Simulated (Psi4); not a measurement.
**MP2/cc-pVDZ run of GaH2OF (SMILES [OH][GaH][F])**

Aim: the vertical ionisation energy of GaH2OF at MP2/cc-pVDZ, from 2 runs. 

The calculation is run with Psi4 1.11.

2 further runs of the same task are left out: 2 set aside as unsound or not needed.

## Step 1: The molecule

GaH2OF: 5 atoms, total charge 0, spin state singlet. SMILES: `[OH][GaH][F]`. The shape is that of a PBE0-D4/def2-TZVP optimisation. This is one conformer, not always the lowest.

Bond lengths: O1–Ga2 1.771 Å, Ga2–F3 1.746 Å, O1–H4 0.959 Å, Ga2–H5 1.545 Å. Angles: O1–Ga2–F3 111.1°, O1–Ga2–H5 128.8°, F3–Ga2–H5 120.0°, Ga2–O1–H4 114.5°.

## Step 2: The energy at MP2/cc-pVDZ

Input file calc.in:

```
memory 2.2 GB

molecule {
  O     -2.13614641    -1.11248177    -0.53630427
  Ga     0.72508791     0.53006818     0.02947973
  F      0.82826696     3.35955510    -1.66522666
  H     -2.28770245    -2.68473391     0.35375673
  H      2.96498029    -0.23168042     1.74024879
  units au
  symmetry c1
}

set basis cc-pVDZ
set puream true
set e_convergence 1e-09
set d_convergence 1e-08
set scf_type pk
set num_frozen_docc 11
set mp2_type conv

energy_value, wavefunction = energy('mp2', return_wfn=True)
print_variables()
```

Started as:

```sh
$ psi4 -n 1 calc.in calc.out
```

calc.out:

```text
[...]
  Running in c1 symmetry.
[...]
  Nuclear repulsion =  198.339104522088945
[...]
  Multiplicity = 1
[...]
  Nalpha       = 25
  Nbeta        = 25
[...]
    Number of basis functions: 65
[...]
   @RHF iter   1: -2098.27622005306648   -4.64421e+00   1.47407e-02 DIIS/ADIIS
[...]
   @RHF iter  12: -2098.75290232812131   -9.09495e-13   2.99409e-09 DIIS
[...]
    Orbital Energies [Eh]
    ---------------------
    Doubly Occupied:
       1A   -378.908163     2A    -48.253012     3A    -42.584090
       4A    -42.580657     5A    -42.580244     6A    -26.237295
       7A    -20.558476     8A     -6.461648     9A     -4.557874
      10A     -4.552552    11A     -4.551339    12A     -1.517883
      13A     -1.336095    14A     -1.260642    15A     -1.258094
      16A     -1.257051    17A     -1.252612    18A     -1.231431
      19A     -0.688982    20A     -0.626136    21A     -0.590028
      22A     -0.586939    23A     -0.556293    24A     -0.498919
      25A     -0.480408
[...]
  @RHF Final Energy: -2098.75290232812131
   => Energetics <=
    Nuclear Repulsion Energy =            198.3391045220889453
    One-Electron Energy =               -3324.2502854899876183
    Two-Electron Energy =                1027.1582786397775635
    Total Energy =                      -2098.7529023281213085
[...]
 Multipole Moments:
 ------------------------------------------------------------------------------------
     Multipole            Electronic (a.u.)      Nuclear  (a.u.)        Total (a.u.)
 ------------------------------------------------------------------------------------
 L = 1.  Multiply by 2.5417464519 to convert [e a0] to [Debye]
 Dipole X            :          2.1430167           -1.6910212            0.4519955
 Dipole Y            :          1.6278721           -2.7318160           -1.1039439
 Dipole Z            :          0.1773635            0.7562426            0.9336061
 Magnitude           :                                                    1.5147978
[...]
	SCS-MP2 Total Energy (a.u.)        : -2099.20468425487616
	SOS-MP2 Total Energy (a.u.)        : -2099.19789231594177
	SCSN-MP2 Total Energy (a.u.)       : -2098.96949816074721
[...]
	SOS-PI-MP2 Total Energy (a.u.)     : -2099.23212231500520
[...]
	MP2 Total Energy (a.u.)            : -2099.21826813274447
[...]
```

Wall time 13 s (1 thread of Intel Xeon at 2.60GHz (Ice Lake), shared host); peak memory 0.42 GiB.

## Step 3: The doublet cation

Input file fgah2o.py:

```python
import psi4

psi4.set_memory(2200000000)
psi4.set_num_threads(1)
psi4.set_output_file('psi4.out', False)

geom = psi4.geometry("""
1 2
O     -1.130400    -0.588700    -0.283800
Ga     0.383700     0.280500     0.015600
F      0.438300     1.777800    -0.881200
H     -1.210600    -1.420700     0.187200
H      1.569000    -0.122600     0.920900
symmetry c1
no_reorient
no_com
""")

psi4.set_options({
    'basis': 'cc-pVDZ',
    'reference': 'uhf',
    'puream': True,
    'e_convergence': 1e-09,
    'd_convergence': 1e-08,
    'scf_type': 'pk',
    'num_frozen_docc': 11,
    'mp2_type': 'conv',
    'maxiter': 100,
})

energy_value = psi4.energy('mp2')
print(f'total energy {energy_value:.8f} hartree = {energy_value * 27.211386:.5f} eV')
for k, v in sorted(psi4.core.scalar_variables().items()):
    print(f'{k:45s} {v:18.10f}')
```

Started as:

```sh
$ python fgah2o.py
```

psi4.out:

```text
[...]
  Running in c1 symmetry.
[...]
  Nuclear repulsion =  198.339104248547613
[...]
  Multiplicity = 2
[...]
  Nalpha       = 25
  Nbeta        = 24
[...]
    Number of basis functions: 65
[...]
   @UHF iter   1: -2097.83513064820090   -4.20313e+00   1.59210e-02 ADIIS/DIIS
[...]
   @UHF iter  20: -2098.36715089200061   -1.50067e-11   7.11470e-09 DIIS
[...]
   @S^2 Observed:                7.556851814E-01
[...]
    Orbital Energies [Eh]
    ---------------------
    Alpha Occupied:
       1A   -379.177075     2A    -48.522044     3A    -42.852866
       4A    -42.849911     5A    -42.848779     6A    -26.448091
       7A    -21.047939     8A     -6.730982     9A     -4.825880
      10A     -4.823668    11A     -4.818235    12A     -1.825073
      13A     -1.724867    14A     -1.531160    15A     -1.529852
      16A     -1.523687    17A     -1.523311    18A     -1.513574
      19A     -1.116385    20A     -1.063956    21A     -1.000113
      22A     -0.838657    23A     -0.792970    24A     -0.790155
      25A     -0.722115
    Alpha Virtual:
[...]
  @UHF Final Energy: -2098.36715089200061
   => Energetics <=
    Nuclear Repulsion Energy =            198.3391042485476135
    One-Electron Energy =               -3309.8907101286140460
    Two-Electron Energy =                1013.1844549880654540
    Total Energy =                      -2098.3671508920006090
  UHF NO Occupations:
  HONO-2 :   23  A 1.9993520
  HONO-1 :   24  A 1.9982263
[...]
 Multipole Moments:
 ------------------------------------------------------------------------------------
     Multipole            Electronic (a.u.)      Nuclear  (a.u.)        Total (a.u.)
 ------------------------------------------------------------------------------------
 L = 1.  Multiply by 2.5417464519 to convert [e a0] to [Debye]
 Dipole X            :        -14.2832133           13.5202345           -0.7629788
 Dipole Y            :        -36.7469446           34.8518410           -1.8951036
 Dipole Z            :         16.9776094          -16.2695971            0.7080123
 Magnitude           :                                                    2.1621368
[...]
	SCS-MP2 Total Energy (a.u.)        : -2098.76790196787397
	SOS-MP2 Total Energy (a.u.)        : -2098.76329206122227
	SCSN-MP2 Total Energy (a.u.)       : -2098.55238545861948
[...]
	SOS-PI-MP2 Total Energy (a.u.)     : -2098.79376445885464
[...]
	MP2 Total Energy (a.u.)            : -2098.77712178117645
[...]
```

Standard output:

```text
total energy -2098.77712178 hartree = -57110.63439 eV
CURRENT CORRELATION ENERGY                         -0.4099708892
CURRENT ENERGY                                  -2098.7771217812
CURRENT REFERENCE ENERGY                        -2098.3671508920
DD SOLVATION ENERGY                                 0.0000000000
HF KINETIC ENERGY                                2097.8494281132
HF POTENTIAL ENERGY                             -4196.2165790052
HF TOTAL ENERGY                                 -2098.3671508920
HF VIRIAL RATIO                                     2.0002467874
MP2 CORRELATION ENERGY                             -0.4099708892
MP2 DOUBLES ENERGY                                 -0.4099708892
MP2 OPPOSITE-SPIN CORRELATION ENERGY               -0.3047239763
MP2 SAME-SPIN CORRELATION ENERGY                   -0.1052469129
MP2 SINGLES ENERGY                                  0.0000000000
MP2 TOTAL ENERGY                                -2098.7771217812
NUCLEAR REPULSION ENERGY                          198.3391042485
ONE-ELECTRON ENERGY                             -3309.8907101286
PCM POLARIZATION ENERGY                             0.0000000000
PE ENERGY                                           0.0000000000
SCF ITERATION ENERGY                            -2098.3671508920
SCF ITERATIONS                                     20.0000000000
SCF TOTAL ENERGY                                -2098.3671508920
SCS(N)-MP2 CORRELATION ENERGY                      -0.1852345666
SCS(N)-MP2 TOTAL ENERGY                         -2098.5523854586
SCS-MP2 CORRELATION ENERGY                         -0.4007510759
SCS-MP2 TOTAL ENERGY                            -2098.7679019679
SCS-MP2-VDW CORRELATION ENERGY                     -0.4426701461
SCS-MP2-VDW TOTAL ENERGY                        -2098.8098210381
SOS-MP2 CORRELATION ENERGY                         -0.3961411692
SOS-MP2 TOTAL ENERGY                            -2098.7632920612
SOS-PI-MP2 CORRELATION ENERGY                      -0.4266135669
SOS-PI-MP2 TOTAL ENERGY                         -2098.7937644589
TWO-ELECTRON ENERGY                              1013.1844549881
```

It took 14 s on 1 thread of Intel Xeon at 2.60GHz (Ice Lake), shared host; peak memory 0.42 GiB.

## Step 4: What came out

At MP2/cc-pVDZ, 11 core orbitals frozen:

| quantity | value |
| --- | --- |
| singlet GaH2OF: total energy | -2099.21827 Eh |
| singlet GaH2OF: HOMO energy (Hartree–Fock orbitals) | -13.07 eV |
| singlet GaH2OF: LUMO energy (Hartree–Fock orbitals) | 1.87 eV |
| singlet GaH2OF: HOMO–LUMO gap (Hartree–Fock orbitals) | 14.94 eV |
| singlet GaH2OF: correlation energy (11 core orbitals frozen) | -465.4 mEh |
| doublet cation: total energy | -2098.77712 Eh |
| doublet cation: HOMO energy (Hartree–Fock orbitals) (highest over α and β) | -19.65 eV |
| doublet cation: LUMO energy (Hartree–Fock orbitals) (lowest over α and β) | -8.34 eV |
| doublet cation: correlation energy (11 core orbitals frozen) | -410.0 mEh |
| doublet cation: ⟨S²⟩ of the reference determinant | 0.756 |
| vertical ionisation energy (to the doublet cation) | 12.004 eV |

**Reading.** The vertical ionisation energy comes to 12.00 eV (277 kcal/mol).
